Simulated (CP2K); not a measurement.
# CH3BN2 (SMILES B1N=CN1) at PM6

What is the vertical ionisation energy of CH3BN2 at PM6? 

The results are computed with CP2K 2026.2.

### 1 The system as given

CH3BN2 has 7 atoms, charge 0, and is taken as a singlet. SMILES: `B1N=CN1`. The coordinates come from a GFN2-xTB relaxation.

Bond lengths: B1–N2 1.455 Å, N2–C3 1.302 Å, B1–N4 1.492 Å, C3–N4 1.378 Å, B1–H5 1.158 Å, C3–H6 1.081 Å, N4–H7 1.013 Å. Angles: B1–N2–C3 77.1°, N2–B1–N4 93.1°, N2–C3–N4 105.9°, B1–N4–C3 73.7°, N2–B1–H5 132.8°, N4–B1–H5 129.6°, N2–C3–H6 128.0°, N4–C3–H6 125.8°, B1–N4–H7 131.6°, C3–N4–H7 123.3°.

### 2 Energy and gradient at PM6

Contents of gas.inp:

```
&FORCE_EVAL
    METHOD QS
    &DFT
        &QS
            METHOD PM6
            EPS_DEFAULT 1.0E-10
            &SE
                &COULOMB
                    CUTOFF [angstrom] 50
                    RC_RANGE [angstrom] 0
                &END
                &EXCHANGE
                    CUTOFF [angstrom] 50
                    RC_RANGE [angstrom] 0
                &END
            &END
        &END
        &POISSON
            PERIODIC NONE
            POISSON_SOLVER ANALYTIC
        &END
        &SCF
            SCF_GUESS ATOMIC
            EPS_SCF 1.0E-07
            MAX_SCF 80
            ADDED_MOS 8
            &DIAGONALIZATION
                ALGORITHM STANDARD
            &END
            &MIXING
                METHOD DIRECT_P_MIXING
                ALPHA 0.4
            &END
        &END
        &PRINT
            &MOMENTS
                PERIODIC F
                REFERENCE COM
                MAX_MOMENT 1
            &END
            &MO ON
                ENERGIES T
                OCCUPATION_NUMBERS T
                NDIGITS 6
                &EACH
                    QS_SCF 0
                &END
                ADD_LAST NUMERIC
            &END
            &HIRSHFELD OFF
            &END
        &END
    &END
    &SUBSYS
        &CELL
            ABC 14.8 14.2 14.8
            PERIODIC NONE
        &END
        &COORD
            UNIT bohr
            B     -0.8700110     1.2960876    -0.9956211
            N     -2.1634341     0.6371779     1.3391544
            C     -0.1630834    -0.7933259     1.3990020
            N      1.6339517     0.4324071    -0.0314450
            H     -1.5599122     1.5427157    -3.0571611
            H      0.0359615    -2.6450308     2.2398924
            H      3.0865086    -0.4700316    -0.8938405
        &END
        &TOPOLOGY
            &CENTER_COORDINATES
            &END
        &END
    &END
    &PRINT
        &FORCES ON
        &END
    &END
&END

&GLOBAL
    PROJECT gas
    RUN_TYPE ENERGY_FORCE
    PRINT_LEVEL MEDIUM
&END
```

Run with:

```sh
$ OMP_NUM_THREADS=1 cp2k.psmp gas.inp > gas.out
```

Standard output:

```text
CP2K| version string:                                       CP2K version 2026.2
[...]
 GLOBAL| Method name                                                        CP2K
[...]
 GLOBAL| Run type                                                   ENERGY_FORCE
[...]
                             - Atoms:                                          7
[...]
                             - Spherical basis functions:                     19
[...]
 Number of electrons:                                                         20
[...]
     1 P_Mix/Diag. 0.40E+00    0.0     0.69767203       -15.5907117007 -1.56E+01
[...]
    18 DIIS/Diag.  0.44E-07    0.0     0.00000009       -21.1521201616 -7.82E-14
  *** SCF run converged in    18 steps ***
  Core-core repulsion energy [eV]:                           1143.16829762111206
  Core Hamiltonian energy [eV]:                              -919.14658221156878
  Two-electron integral energy [eV]:                        -1599.20035301298162
  Electronic energy [eV]:                                   -1718.74675871805948
  Total energy [eV]:                                         -575.57846109694742
  Atomic reference energy [eV]:                               578.25538258724112
  Heat of formation [kcal/mol]:                                61.73128096011475
[...]
 SE_DIPOLE| Moment [Debye]         -2.18244815       2.80810387       2.12841691
 SE_DIPOLE| Derivative [a.u.]       0.00000000       0.00000000       0.00000000
 ENERGY| Total FORCE_EVAL ( QS ) energy [hartree]            -21.152120161587039
 FORCES| Atomic forces [hartree/bohr]
 FORCES|   Atom     x               y               z               |f|
 FORCES|      1 -1.61734115E-02  5.11004816E-02 -6.87040385E-02   8.71383002E-02
 FORCES|      2 -6.10377640E-02  2.19393980E-02  2.65928372E-02   7.01008189E-02
 FORCES|      3  5.80680268E-03 -9.16568315E-02  6.96471971E-02   1.15262421E-01
 FORCES|      4  6.91343968E-02  1.15359515E-02 -2.77961625E-02   7.54007271E-02
 FORCES|      5 -4.01763526E-03  7.50734945E-03 -1.16129084E-02   1.44000462E-02
 FORCES|      6  4.58621346E-03 -5.72265762E-03  1.27449808E-02   1.47043088E-02
 FORCES|      7  1.70139787E-03  5.29630867E-03 -8.71905692E-04   5.63079566E-03
 FORCES| Sum     7.49400542E-16 -1.94289029E-16  3.33066907E-16
 FORCES| Total atomic force                                       8.42782869E-16
[...]
```

It took 0.88 s on 1 thread of Intel Xeon 6975P-C (Granite Rapids), shared host; peak memory 0.19 GiB.

### 3 The doublet cation at the same level

Contents of job.inp:

```
&GLOBAL
   PROJECT_NAME job
   RUN_TYPE ENERGY_FORCE
   PRINT_LEVEL MEDIUM
&END GLOBAL
&FORCE_EVAL
   METHOD Quickstep
   &DFT
      CHARGE 1
      MULTIPLICITY 2
      SPIN_POLARIZED T
      &QS
         METHOD PM6
         EPS_DEFAULT 1.0E-10
         &SE
            &COULOMB
               CUTOFF [angstrom] 50
               RC_RANGE [angstrom] 0
            &END COULOMB
            &EXCHANGE
               CUTOFF [angstrom] 50
               RC_RANGE [angstrom] 0
            &END EXCHANGE
         &END SE
      &END QS
      &POISSON
         PERIODIC NONE
         POISSON_SOLVER ANALYTIC
      &END POISSON
      &SCF
         SCF_GUESS ATOMIC
         EPS_SCF 1.0E-07
         MAX_SCF 80
         &DIAGONALIZATION
            ALGORITHM STANDARD
         &END DIAGONALIZATION
         &MIXING
            METHOD DIRECT_P_MIXING
            ALPHA 0.4
         &END MIXING
      &END SCF
      &PRINT
         &MOMENTS
            PERIODIC F
            REFERENCE COM
            MAX_MOMENT 1
         &END MOMENTS
         &MO ON
            ENERGIES T
            OCCUPATION_NUMBERS T
            NDIGITS 6
            &EACH
               QS_SCF 0
            &END EACH
            ADD_LAST NUMERIC
         &END MO
         &HIRSHFELD OFF
         &END HIRSHFELD
      &END PRINT
   &END DFT
   &SUBSYS
      &CELL
         ABC [angstrom] 14.8 14.2 14.8
         PERIODIC NONE
      &END CELL
      &COORD
         UNIT bohr
         B     -0.8700110     1.2960876    -0.9956211
         N     -2.1634341     0.6371779     1.3391544
         C     -0.1630834    -0.7933259     1.3990020
         N      1.6339517     0.4324071    -0.0314450
         H     -1.5599122     1.5427157    -3.0571611
         H      0.0359615    -2.6450308     2.2398924
         H      3.0865086    -0.4700316    -0.8938405
      &END COORD
      &TOPOLOGY
         &CENTER_COORDINATES
         &END CENTER_COORDINATES
      &END TOPOLOGY
   &END SUBSYS
   &PRINT
      &FORCES ON
      &END FORCES
   &END PRINT
&END FORCE_EVAL
```

Run with:

```sh
$ OMP_NUM_THREADS=1 cp2k.psmp -i job.inp > job.out 2>&1
```

Standard output:

```text
CP2K| version string:                                       CP2K version 2026.2
[...]
 GLOBAL| Method name                                                        CP2K
[...]
 GLOBAL| Run type                                                   ENERGY_FORCE
[...]
                             - Atoms:                                          7
[...]
                             - Spherical basis functions:                     19
[...]
 Number of electrons:                                                         10
[...]
     1 P_Mix/Diag. 0.40E+00    0.0     0.36053777       -15.1699794312 -1.52E+01
[...]
    67 DIIS/Diag.  0.73E-07    0.0     0.00000010       -20.7944804309 -1.21E-13
  *** SCF run converged in    67 steps ***
  Core-core repulsion energy [eV]:                           1143.16829762111206
  Core Hamiltonian energy [eV]:                              -879.49548432987558
  Two-electron integral energy [eV]:                        -1659.03880478755150
  Electronic energy [eV]:                                   -1709.01488672365122
  Total energy [eV]:                                         -565.84658910253927
  Atomic reference energy [eV]:                               578.25538258724112
  Heat of formation [kcal/mol]:                               286.15359836202174
[...]
 SE_DIPOLE| Moment [Debye]         -3.16630502       1.90027976       2.15308421
 SE_DIPOLE| Derivative [a.u.]       0.00000000       0.00000000       0.00000000
 ENERGY| Total FORCE_EVAL ( QS ) energy [hartree]            -20.794480430888015
 FORCES| Atomic forces [hartree/bohr]
 FORCES|   Atom     x               y               z               |f|
 FORCES|      1 -2.27916112E-02  7.99851819E-02 -8.99983792E-02   1.22543034E-01
 FORCES|      2 -8.42918985E-02  3.88790522E-02  4.04722585E-02   1.01265535E-01
 FORCES|      3  5.28929346E-02 -9.80125735E-02  6.92643466E-02   1.31155163E-01
 FORCES|      4  2.71175036E-02 -2.48717349E-02 -3.33443041E-02   4.96568708E-02
 FORCES|      5 -2.95366021E-03  6.86254907E-03 -1.53797109E-02   1.70983683E-02
 FORCES|      6  4.79462309E-03 -1.81117391E-02  1.90933552E-02   2.67503218E-02
 FORCES|      7  2.52321086E-02  1.52692643E-02  9.89243398E-03   3.11073944E-02
 FORCES| Sum    -1.66533454E-16 -6.10622664E-16 -3.88578059E-16
 FORCES| Total atomic force                                       7.42688586E-16
[...]
```

Wall time 0.94 s (1 thread of Intel Xeon 6975P-C (Granite Rapids), shared host); peak memory 0.19 GiB.

### 4 What came out

Level: PM6.

```
                                                 quantity           value
                             singlet CH3BN2: total energy    -21.15212 Eh
                            singlet CH3BN2: dipole moment          4.14 D
                              singlet CH3BN2: HOMO energy       -10.19 eV
                              singlet CH3BN2: LUMO energy        -0.51 eV
                            singlet CH3BN2: HOMO–LUMO gap         9.68 eV
singlet CH3BN2: heat of formation at this unrelaxed shape   61.7 kcal/mol
                 singlet CH3BN2: largest force on an atom      5.927 eV/Å
                             doublet cation: total energy    -20.79448 Eh
       doublet cation: HOMO energy (highest over α and β)       -17.36 eV
doublet cation: heat of formation at this unrelaxed shape  286.2 kcal/mol
                 doublet cation: largest force on an atom      6.744 eV/Å
       vertical ionisation energy (to the doublet cation)        9.732 eV
```

What this shows: Removing an electron at fixed nuclei costs 9.73 eV (939 kJ/mol). The largest force (singlet CH3BN2) is 5.93 eV/Å: the shape isn't a stationary point for this species at this level.
